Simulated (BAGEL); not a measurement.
# B3LYP/6-31G(d) (density fitting with qzvpp-jkfit, spherical functions) run of AlBNH4F (SMILES [NH2][AlH][BH]F)

Aim: the energy change on altering one bond length of AlBNH4F at B3LYP/6-31G* (density fitting with qzvpp-jkfit, spherical functions), from 2 runs. 

The results are computed with BAGEL 1.2.2.

4 further runs of the same task are left out: 4 set aside as unsound or not needed. Runs told in other sessions of the task aren't counted.

## Step 1: The molecule

The species is AlBNH4F (8 atoms), meant as a singlet with charge 0. As SMILES, `[NH2][AlH][BH]F`. Geometry: relaxed at PBE0-D4/def2-TZVP. This is one conformer, not always the lowest.

Bond lengths: N1–Al2 1.770 Å, Al2–B3 2.169 Å, B3–F4 1.330 Å, N1–H5 1.008 Å, N1–H6 1.008 Å, Al2–H7 1.590 Å, B3–H8 1.208 Å. Angles: N1–Al2–B3 116.8°, Al2–B3–F4 118.5°, N1–Al2–H7 116.9°, B3–Al2–H7 126.3°, Al2–N1–H5 125.6°, Al2–N1–H6 124.3°, Al2–B3–H8 127.4°, F4–B3–H8 114.1°, H5–N1–H6 110.2°.

## Step 2: A single-point energy at B3LYP/6-31G(d) (density fitting with qzvpp-jkfit, spherical functions)

The input, dft.json:

```json
{ "bagel": [

{
  "title": "molecule",
  "basis": "6-31gs.json",
  "df_basis": "qzvpp-jkfit",
  "angstrom": true,
  "geometry": [
    { "atom": "N", "xyz": [      -1.034900,       1.238000,       0.178100 ] },
    { "atom": "Al", "xyz": [       0.358400,       0.247200,       0.637000 ] },
    { "atom": "B", "xyz": [       0.824000,      -1.438600,      -0.645900 ] },
    { "atom": "F", "xyz": [       0.022100,      -1.693000,      -1.675500 ] },
    { "atom": "H", "xyz": [      -1.365500,       2.050100,       0.674400 ] },
    { "atom": "H", "xyz": [      -1.614500,       1.063500,      -0.627700 ] },
    { "atom": "H", "xyz": [       1.149400,       0.679500,       1.946200 ] },
    { "atom": "H", "xyz": [       1.753200,      -2.203800,      -0.542400 ] }
  ]
},

{
  "title": "ks",
  "xc_func": "b3lyp",
  "charge": 0
},

{
  "title": "print",
  "file": "orbitals.molden",
  "orbitals": true
}

]}
```

The basis set 6-31G* is read from a file made from the Basis Set Exchange's data (not shown).

Command:

```bash
$ BAGEL_NUM_THREADS=1 BAGEL dft.json > dft.out
```

The log of the run:

```text
* using 1 threads per process

  ===============================================================
  ===============================================================

  *** Geometry ***

  { "atom" : "N", "xyz" : [     -1.955678,      2.339481,      0.336560 ] },
  { "atom" : "Al", "xyz" : [      0.677278,      0.467140,      1.203756 ] },
  { "atom" : "B", "xyz" : [      1.557134,     -2.718560,     -1.220574 ] },
  { "atom" : "F", "xyz" : [      0.041763,     -3.199306,     -3.166236 ] },
  { "atom" : "H", "xyz" : [     -2.580421,      3.874128,      1.274431 ] },
  { "atom" : "H", "xyz" : [     -3.050963,      2.009724,     -1.186181 ] },
  { "atom" : "H", "xyz" : [      2.172051,      1.284069,      3.677785 ] },
  { "atom" : "H", "xyz" : [      3.313068,     -4.164578,     -1.024987 ] },

  Number of auxiliary basis functions:      429

  Since a DF basis is specified, we compute 2- and 3-index integrals:
    o Being stored without compression. Storage requirement is 0.016 GB

  Number of basis functions:       68
  Number of electrons      :       38

    * METHOD: MOLECULE                             0.14

  *** Kohn-Sham DFT ***

    * Removing 13260 points whose weight is below 1.00e-10
    * Grid points: 105988

  === Nuclear Repulsion ===
   128.7017804164

       - DIIS with orbital gradients will be used.

  === KS iteration (b3lyp / 6-31gs.json) ===
      0       -403.14112874          0.12831748           0.20
      1       -387.68900874          0.17471139           0.20
      2       -400.05472468          0.14813351           0.20
      3       -423.50793210          0.04436450           0.19
      4       -424.20093716          0.01878832           0.19
      5       -424.27483399          0.01341259           0.20
      6       -424.32902409          0.00225541           0.19
      7       -424.33047422          0.00042446           0.19
      8       -424.33052420          0.00022783           0.20
      9       -424.33054186          0.00004121           0.19
     10       -424.33054243          0.00000699           0.19
     11       -424.33054245          0.00000247           0.20
     12       -424.33054245          0.00000154           0.19
     13       -424.33054245          0.00000047           0.19
     14       -424.33054245          0.00000010           0.20
     15       -424.33054245          0.00000003           0.19
     16       -424.33054245          0.00000001           0.19
     17       -424.33054245          0.00000000           0.19
    * SCF iteration converged.

    * Permanent dipole moment:
           (    0.381400,    -0.312410,     0.090952) a.u.

    * METHOD: KS                                   3.80

    * METHOD: PRINT                                0.01

  ===============================================================
```

Run time: 4.2 s. Hardware: 1 thread of Arm Neoverse V2, shared host; peak memory 0.35 GiB.

## Step 3: The distorted shape at the same level

The input, input.json:

```json
{ "bagel" : [

{
  "title" : "molecule",
  "basis" : "6-31gs.json",
  "df_basis" : "qzvpp-jkfit",
  "angstrom" : "true",
  "geometry" : [
    { "atom" : "N", "xyz" : [   -1.778266,    1.850165,    0.095299 ] },
    { "atom" : "Al", "xyz" : [   -0.384966,    0.859365,    0.554199 ] },
    { "atom" : "B", "xyz" : [    0.080634,   -0.826435,   -0.728701 ] },
    { "atom" : "F", "xyz" : [   -0.721266,   -1.080835,   -1.758301 ] },
    { "atom" : "H", "xyz" : [   -2.108866,    2.662265,    0.591599 ] },
    { "atom" : "H", "xyz" : [   -2.357866,    1.675665,   -0.710501 ] },
    { "atom" : "H", "xyz" : [    0.406034,    1.291665,    1.863399 ] },
    { "atom" : "H", "xyz" : [    1.753200,   -2.203800,   -0.542400 ] }
  ]
},
{
  "title" : "ks",
  "xc_func" : "b3lyp"
},
{
  "title" : "print",
  "file" : "orbitals.molden",
  "orbitals" : "true"
}

]}
```

The basis set 6-31G* is read from a file made from the Basis Set Exchange's data (not shown).

Command:

```bash
$ BAGEL_NUM_THREADS=1 BAGEL input.json > input.out
```

The log of the run:

```text
* using 1 threads per process

  ===============================================================
  ===============================================================

  *** Geometry ***

  { "atom" : "N", "xyz" : [     -3.360436,      3.496305,      0.180089 ] },
  { "atom" : "Al", "xyz" : [     -0.727480,      1.623964,      1.047284 ] },
  { "atom" : "B", "xyz" : [      0.152376,     -1.561736,     -1.377045 ] },
  { "atom" : "F", "xyz" : [     -1.362995,     -2.042482,     -3.322707 ] },
  { "atom" : "H", "xyz" : [     -3.985179,      5.030952,      1.117960 ] },
  { "atom" : "H", "xyz" : [     -4.455721,      3.166548,     -1.342652 ] },
  { "atom" : "H", "xyz" : [      0.767293,      2.440893,      3.521314 ] },
  { "atom" : "H", "xyz" : [      3.313068,     -4.164578,     -1.024987 ] },

  Number of auxiliary basis functions:      429

  Since a DF basis is specified, we compute 2- and 3-index integrals:
    o Being stored without compression. Storage requirement is 0.016 GB

  Number of basis functions:       68
  Number of electrons      :       38

    * METHOD: MOLECULE                             0.14

  *** Kohn-Sham DFT ***

    * Removing 12516 points whose weight is below 1.00e-10
    * Grid points: 106732

  === Nuclear Repulsion ===
   126.4171400366

       - DIIS with orbital gradients will be used.

  === KS iteration (b3lyp / 6-31gs.json) ===
      0       -403.32770568          0.12762955           0.20
      1       -389.06645095          0.17138596           0.20
      2       -401.17523615          0.14172468           0.20
      3       -423.18955119          0.04438602           0.19
      4       -423.77127007          0.03013164           0.19
      5       -424.15782774          0.01435723           0.19
      6       -424.20036588          0.00941818           0.20
      7       -424.22277954          0.00253470           0.19
      8       -424.22436711          0.00173631           0.19
      9       -424.22573469          0.00019068           0.19
     10       -424.22574901          0.00006589           0.19
     11       -424.22575117          0.00001377           0.20
     12       -424.22575123          0.00000776           0.20
     13       -424.22575125          0.00000312           0.19
     14       -424.22575125          0.00000164           0.19
     15       -424.22575125          0.00000029           0.20
     16       -424.22575125          0.00000008           0.19
     17       -424.22575125          0.00000005           0.19
     18       -424.22575125          0.00000002           0.20
     19       -424.22575125          0.00000001           0.20
    * SCF iteration converged.

    * Permanent dipole moment:
           (    1.099289,    -1.026929,     0.046339) a.u.

    * METHOD: KS                                   4.21

    * METHOD: PRINT                                0.01

  ===============================================================
```

It took 4.5 s on 1 thread of Arm Neoverse V2, shared host; peak memory 0.36 GiB.

## Step 4: What came out

Level: B3LYP/6-31G* (density fitting with qzvpp-jkfit, spherical functions).

| quantity | value |
| --- | --- |
| first shape: total energy | -424.33054 Eh |
| first shape: dipole moment | 1.27 D |
| first shape: HOMO energy | -6.77 eV |
| first shape: LUMO energy | -1.91 eV |
| first shape: HOMO–LUMO gap | 4.86 eV |
| distorted shape: total energy | -424.22575 Eh |
| distorted shape: dipole moment | 3.83 D |
| distorted shape: HOMO energy | -6.04 eV |
| distorted shape: LUMO energy | -2.39 eV |
| distorted shape: HOMO–LUMO gap | 3.65 eV |
| energy change with the B3–H8 bond stretched from 1.208 to 2.175 Å | 2.852 eV |

**Reading.** With the B3–H8 bond stretched from 1.208 to 2.175 Å the energy rises by 2.85 eV (275 kJ/mol). The first shape isn't relaxed at this level, so the change isn't measured from a minimum. A restricted reference can't describe the breaking bond well at this length.
